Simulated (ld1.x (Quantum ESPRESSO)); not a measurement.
# Pseudopotential generation for niobium: PAW, LDA (PW92), part 2 of 2

Do these settings give a usable potential? It is generated, then checked for transferability, scattering, ghosts and hardness.

ld1.x (Quantum ESPRESSO) 7.5; LDA (PW92), scalar-relativistic. Step numbers count through all parts.

## 3. Transferability test

The input, Nb.test.in:

```
 &input
   title='Nb', zed=41., rel=1, dft='PW', iswitch=2,
   config='[Kr] 4d4 5s1 5p0'
 /
 &test
   file_pseudo='Nb.UPF', nconf=10,
   configts(1)='4s2 4p6 4d4 5s1 5p0',
   configts(2)='4s2 4p6 4d4 5s0 5p0',
   configts(3)='4s2 4p6 4d3 5s0 5p0',
   configts(4)='4s2 4p6 4d2 5s0 5p0',
   configts(5)='4s2 4p6 4d3 5s2 5p0',
   configts(6)='4s2 4p6 4d4.5 5s0.5 5p0',
   configts(7)='4s2 4p6 4d3 5s1 5p0',
   configts(8)='4s2 4p6 4d4 5s0 5p1',
   configts(9)='4s2 4p6 4d4 5s1 5p0', lsdts(9)=1,
   configts(10)='4s2 4p6 4d4 5s0 5p0', lsdts(10)=1
 /
```

Run with:

```
$ ld1.x < Nb.test.in > Nb.test.out
```

Nb.test.out, the pseudopotential blocks, each with the warnings that came before it:

```text
     ---------------------- Testing the pseudopotential ----------------------

     Nb
     scalar relativistic calculation

     atomic number is 41.00   valence charge is 13.00
     dft =SLA  PW   NOGX NOGC   lsd =0 sic =0 latt =0  beta=0.20 tr2=1.0E-14
     mesh =1227 r(mesh) = 100.62774 xmin = -7.00 dx = 0.01250

     n l     nl             e AE (Ry)        e PS (Ry)    De AE-PS (Ry)
     1 0     4S   1( 2.00)       -4.29700       -4.29698       -0.00002
     2 1     4P   1( 6.00)       -2.54390       -2.54387       -0.00002
     3 2     4D   1( 4.00)       -0.23575       -0.23574       -0.00001
     2 0     5S   1( 1.00)       -0.30832       -0.30833        0.00001
     3 1     5P   1( 0.00)       -0.08972       -0.08972        0.00000

     eps = 1.4E-15  iter = 10

     Etot =   -7631.091569 Ry,   -3815.545785 Ha, -103826.290084 eV
     Etotps =  -325.266600 Ry,    -162.633300 Ha,   -4425.477546 eV

     Ekin =     164.624096 Ry,      82.312048 Ha,    2239.824930 eV
     Encl =    -353.635837 Ry,    -176.817918 Ha,   -4811.460674 eV
     Ehrt =      92.844716 Ry,      46.422358 Ha,    1263.216710 eV
     Ecxc =    -229.099575 Ry,    -114.549787 Ha,   -3117.058512 eV
     (Ecc =      -0.224838 Ry,      -0.112419 Ha,      -3.059082 eV)

     ---------------------- End of pseudopotential test ----------------------

     ---------------------- Testing the pseudopotential ----------------------

     Nb
     [...]
     n l     nl             e AE (Ry)        e PS (Ry)    De AE-PS (Ry)
     1 0     4S   1( 2.00)       -4.77463       -4.78204        0.00741  !
     2 1     4P   1( 6.00)       -3.02356       -3.02694        0.00337
     3 2     4D   1( 4.00)       -0.70169       -0.70573        0.00404
     2 0     5S   1( 0.00)       -0.71483       -0.71017       -0.00466
     3 1     5P   1( 0.00)       -0.43445       -0.44050        0.00605  !

     eps = 1.9E-15  iter = 24

     Etot =   -7630.583798 Ry,   -3815.291899 Ha, -103819.381499 eV
     Etotps =  -324.760772 Ry,    -162.380386 Ha,   -4418.595404 eV
     dEtot_ae =       0.507772 Ry
     dEtot_ps =       0.505828 Ry,   Delta E=       0.001944 Ry

     [...]
     ---------------------- End of pseudopotential test ----------------------

     Warning: n=2, l=1 expected 0 nodes, found 2
     ---------------------- Testing the pseudopotential ----------------------

     Nb
     [...]
     n l     nl             e AE (Ry)        e PS (Ry)    De AE-PS (Ry)
     1 0     4S   1( 2.00)       -5.58719       -5.58670       -0.00048
     2 1     4P   1( 6.00)       -3.82330       -3.82314       -0.00016
     3 2     4D   1( 3.00)       -1.42025       -1.41960       -0.00065
     2 0     5S   1( 0.00)       -1.26362       -1.26423        0.00062
     3 1     5P   1( 0.00)       -0.90638       -0.99317        0.08679  !

     eps = 3.8E-15  iter = 27

     Etot =   -7629.534689 Ry,   -3814.767344 Ha, -103805.107646 eV
     Etotps =  -323.709669 Ry,    -161.854835 Ha,   -4404.294422 eV
     dEtot_ae =       1.556880 Ry
     dEtot_ps =       1.556931 Ry,   Delta E=      -0.000050 Ry

     [...]
     ---------------------- End of pseudopotential test ----------------------

     BEWARE! Errors in PS-KS equations
     Warning: n=1, l=0 expected 0 nodes, found 1
     Warning: n=2, l=0 expected 1 nodes, found 2
     Warning: n=3, l=1 expected 1 nodes, found 3
     ---------------------- Testing the pseudopotential ----------------------

     Nb
     [...]
     n l     nl             e AE (Ry)        e PS (Ry)    De AE-PS (Ry)
     1 0     4S   1( 2.00)       -6.54342       -6.54342        0.00000
     2 1     4P   1( 6.00)       -4.75906       -4.75906        0.00000
     3 2     4D   1( 2.00)       -2.26320       -2.30066        0.03747  !
     2 0     5S   1( 0.00)       -1.89119       -1.89119        0.00000
     3 1     5P   1( 0.00)       -1.46184       -1.46184        0.00000

     eps = 2.9E-17  iter =  4

     Etot =   -7627.702050 Ry,   -3813.851025 Ha, -103780.173321 eV
     Etotps =  -256.887484 Ry,    -128.443742 Ha,   -3495.132277 eV
     dEtot_ae =       3.389520 Ry
     dEtot_ps =      68.379116 Ry,   Delta E=     -64.989596 Ry

     [...]
     ---------------------- End of pseudopotential test ----------------------

     ---------------------- Testing the pseudopotential ----------------------

     Nb
     [...]
     n l     nl             e AE (Ry)        e PS (Ry)    De AE-PS (Ry)
     1 0     4S   1( 2.00)       -4.47233       -4.69890        0.22657  !
     2 1     4P   1( 6.00)       -2.70986       -2.84603        0.13617  !
     3 2     4D   1( 3.00)       -0.35108       -0.44398        0.09290  !
     2 0     5S   1( 2.00)       -0.35697       -0.35035       -0.00662  !
     3 1     5P   1( 0.00)       -0.11437       -0.12115        0.00677  !

     eps = 9.5E-15  iter = 32

     Etot =   -7631.132447 Ry,   -3815.566224 Ha, -103826.846258 eV
     Etotps =  -325.196583 Ry,    -162.598291 Ha,   -4424.524912 eV
     dEtot_ae =      -0.040878 Ry
     dEtot_ps =       0.070017 Ry,   Delta E=      -0.110895 Ry

     [...]
     ---------------------- End of pseudopotential test ----------------------

     ---------------------- Testing the pseudopotential ----------------------

     Nb
     [...]
     n l     nl             e AE (Ry)        e PS (Ry)    De AE-PS (Ry)
     1 0     4S   1( 2.00)       -4.22626       -4.23146        0.00520  !
     2 1     4P   1( 6.00)       -2.47675       -2.47825        0.00150
     3 2     4D   1( 4.50)       -0.19055       -0.19239        0.00185
     2 0     5S   1( 0.50)       -0.28849       -0.28481       -0.00368
     3 1     5P   1( 0.00)       -0.08024       -0.08143        0.00119

     eps = 9.8E-15  iter = 23

     Etot =   -7631.048792 Ry,   -3815.524396 Ha, -103825.708076 eV
     Etotps =  -325.225192 Ry,    -162.612596 Ha,   -4424.914154 eV
     dEtot_ae =       0.042777 Ry
     dEtot_ps =       0.041409 Ry,   Delta E=       0.001368 Ry

     [...]
     ---------------------- End of pseudopotential test ----------------------

     ---------------------- Testing the pseudopotential ----------------------

     Nb
     [...]
     n l     nl             e AE (Ry)        e PS (Ry)    De AE-PS (Ry)
     1 0     4S   1( 2.00)       -4.99087       -4.98276       -0.00811  !
     2 1     4P   1( 6.00)       -3.22850       -3.22395       -0.00455
     3 2     4D   1( 3.00)       -0.85302       -0.84591       -0.00711  !
     2 0     5S   1( 1.00)       -0.79303       -0.79763        0.00460
     3 1     5P   1( 0.00)       -0.49243       -0.50275        0.01033  !

     eps = 4.6E-15  iter = 26

     Etot =   -7630.561826 Ry,   -3815.280913 Ha, -103819.082561 eV
     Etotps =  -324.739884 Ry,    -162.369942 Ha,   -4418.311210 eV
     dEtot_ae =       0.529743 Ry
     dEtot_ps =       0.526716 Ry,   Delta E=       0.003027 Ry

     [...]
     ---------------------- End of pseudopotential test ----------------------

     ---------------------- Testing the pseudopotential ----------------------

     Nb
     [...]
     n l     nl             e AE (Ry)        e PS (Ry)    De AE-PS (Ry)
     1 0     4S   1( 2.00)       -4.38841       -4.38071       -0.00770  !
     2 1     4P   1( 6.00)       -2.63581       -2.62374       -0.01208  !
     3 2     4D   1( 4.00)       -0.31909       -0.31419       -0.00490
     2 0     5S   1( 0.00)       -0.36895       -0.35815       -0.01080  !
     3 1     5P   1( 1.00)       -0.13876       -0.13948        0.00072

     eps = 6.9E-15  iter = 32

     Etot =   -7630.867760 Ry,   -3815.433880 Ha, -103823.245010 eV
     Etotps =  -325.047742 Ry,    -162.523871 Ha,   -4422.499829 eV
     dEtot_ae =       0.223809 Ry
     dEtot_ps =       0.218858 Ry,   Delta E=       0.004951 Ry

     [...]
     ---------------------- End of pseudopotential test ----------------------

     ---------------------- Testing the pseudopotential ----------------------

     Nb
     [...]
     n l     nl             e AE (Ry)        e PS (Ry)    De AE-PS (Ry)
     1 0     4S   1( 1.00)       -4.32156       -4.32318        0.00162
     2 1     4P   1( 3.00)       -2.57588       -2.57684        0.00096
     3 2     4D   1( 4.00)       -0.28007       -0.27941       -0.00066
     2 0     5S   1( 1.00)       -0.34314       -0.34320        0.00006
     3 1     5P   1( 0.00)       -0.10784       -0.10753       -0.00031
     1 0     4S   2( 1.00)       -4.18834       -4.18672       -0.00162
     2 1     4P   2( 3.00)       -2.42658       -2.42622       -0.00037
     3 2     4D   2( 0.00)       -0.10725       -0.10862        0.00136
     2 0     5S   2( 0.00)       -0.20441       -0.20651        0.00210
     3 1     5P   2( 0.00)       -0.03045       -0.03067        0.00022

     eps = 5.7E-16  iter = 26

     Etot =   -7631.291379 Ry,   -3815.645689 Ha, -103829.008629 eV
     Etotps =  -325.464303 Ry,    -162.732151 Ha,   -4428.167427 eV
     dEtot_ae =      -0.199809 Ry
     dEtot_ps =      -0.197703 Ry,   Delta E=      -0.002107 Ry

     [...]
     ---------------------- End of pseudopotential test ----------------------

     ---------------------- Testing the pseudopotential ----------------------

     Nb
     [...]
     n l     nl             e AE (Ry)        e PS (Ry)    De AE-PS (Ry)
     1 0     4S   1( 1.00)       -4.81352       -4.94417        0.13065  !
     2 1     4P   1( 3.00)       -3.06970       -3.15113        0.08143  !
     3 2     4D   1( 4.00)       -0.75537       -0.80340        0.04803  !
     2 0     5S   1( 0.00)       -0.75062       -0.73063       -0.01999  !
     3 1     5P   1( 0.00)       -0.45597       -0.46000        0.00403
     1 0     4S   2( 1.00)       -4.67534       -4.79076        0.11543  !
     2 1     4P   2( 3.00)       -2.91617       -2.98214        0.06596  !
     3 2     4D   2( 0.00)       -0.58853       -0.63950        0.05098  !
     2 0     5S   2( 0.00)       -0.63174       -0.62579       -0.00596  !
     3 1     5P   2( 0.00)       -0.37753       -0.38757        0.01004  !

     eps = 4.9E-15  iter = 61

     Etot =   -7630.747320 Ry,   -3815.373660 Ha, -103821.606336 eV
     Etotps =  -324.902310 Ry,    -162.451155 Ha,   -4420.521120 eV
     dEtot_ae =       0.344249 Ry
     dEtot_ps =       0.364291 Ry,   Delta E=      -0.020042 Ry

     [...]
     ---------------------- End of pseudopotential test ----------------------
```

1 test gave no usable energy difference (4s2 4p6 4d2 5s0 5p0).

The tests as a table, with energies relative to 4s2 4p6 4d4 5s1 5p0. Spin-polarised rows fill open shells by Hund's rule and count from the unpolarised reference. A star marks tests that logged a warning.

| valence configuration | charge | ΔE all-electron (eV) | error AE − PS (meV) |
| --- | --- | --- | --- |
| 4s2 4p6 4d4 5s0 5p0 | +1 | 6.909 | +26 |
| 4s2 4p6 4d3 5s0 5p0 * | +2 | 21.182 | -0.7 |
| 4s2 4p6 4d3 5s2 5p0 | 0 | -0.556 | -1509 |
| 4s2 4p6 4d4.5 5s0.5 5p0 | 0 | 0.582 | +19 |
| 4s2 4p6 4d3 5s1 5p0 | +1 | 7.208 | +41 |
| 4s2 4p6 4d4 5s0 5p1 | 0 | 3.045 | +67 |
| 4s2 4p6 4d4 5s1 5p0 (spin-polarised) | 0 | -2.719 | -29 |
| 4s2 4p6 4d4 5s0 5p0 (spin-polarised) | +1 | 4.684 | -273 |

## 4. Logarithmic derivatives

Taken from the files of the generation run. The phase is arctan(r·u′/u) with u = r·R, unwrapped, with energies in Ry. A pole is an energy at which the radial function vanishes at the test radius. The pseudo phase is shifted by a multiple of π to meet the all-electron one at the reference energy. Levels narrower than the energy grid can be missing from the poles. Left out: s, p, where the overlap operator is not positive , so their phases aren't trusted. The last column is the largest difference on the grid between −1 and +1 Ry.

| channel | radius (bohr) | reference (Ry) | poles AE | poles PS | window around the reference with phases within 0.05 rad (Ry) | largest difference near zero (rad) |
| --- | --- | --- | --- | --- | --- | --- |
| d | 2.77 | -0.24 | 0.28 | 0.28 | the whole range | 0.000 |

Phases (rad) along the scan:

```
E (Ry)    d AE    d PS
 -6.00   1.422   1.422
 -5.48   1.415   1.415
 -4.96   1.407   1.406
 -4.44   1.397   1.397
 -3.92   1.385   1.385
 -3.40   1.370   1.370
 -2.88   1.351   1.351
 -2.36   1.324   1.324
 -1.84   1.283   1.283
 -1.32   1.208   1.208
 -0.80   0.995   0.995
 -0.28  -0.674  -0.674
  0.24  -1.551  -1.551
  0.76  -1.725  -1.725
  1.28  -1.857  -1.857
  1.80  -2.063  -2.063
  2.32  -2.640  -2.641
  2.84  -3.856  -3.859
  3.36  -4.347  -4.350
  3.88  -4.518  -4.520
  4.40  -4.605  -4.607
  4.92  -4.660  -4.662
```

## 5. Cutoff and ghost test in a Bessel basis

A separate test, outside the generator: the pseudo-atom's Hamiltonian at the reference potential is diagonalised in spherical Bessel functions j_l(qr) that vanish at 20 bohr, with q² up to the cutoff.

No cutoffs are read. The overlap operator is not positive in s, p (lowest eigenvalue -2.277), so the test is not defined there. The ghost test is not conclusive.

## 6. Summary of results

The summary covers parts 1 to 2.

```
                                                quantity                                                 value
                                                 cutoffs                                        not determined
                                            bound ghosts                                        not determined
         largest test error (AE − PS), unpolarised tests  -1509 meV, for 4s2 4p6 4d3 5s2 5p0 (1 test unsolved)
largest phase difference near zero energy, channels read                                             0.000 rad
         lowest eigenvalue of the overlap (Bessel basis)                                            -2.277 (p)
```

In words: The overlap operator is not positive definite in s, p, so a plane-wave run would break down once the basis is large enough. The worst unpolarised test, 4s2 4p6 4d3 5s2 5p0, is off by 1509 meV on 0.6 eV; by total energies transferability rates as poor. Of the tests 1 gave no usable energy difference, which is a warning in itself. No cutoffs are read. Ghosts could not be judged. Near zero energy the phases of the channels with partial waves that could be evaluated agree within 0.001 rad. All of this concerns the isolated atom, not yet a solid.

Timing: the run behind this took 2.7 s (wall time) on one thread of Arm Neoverse V2. The machine was shared with other jobs, which can slow a run.
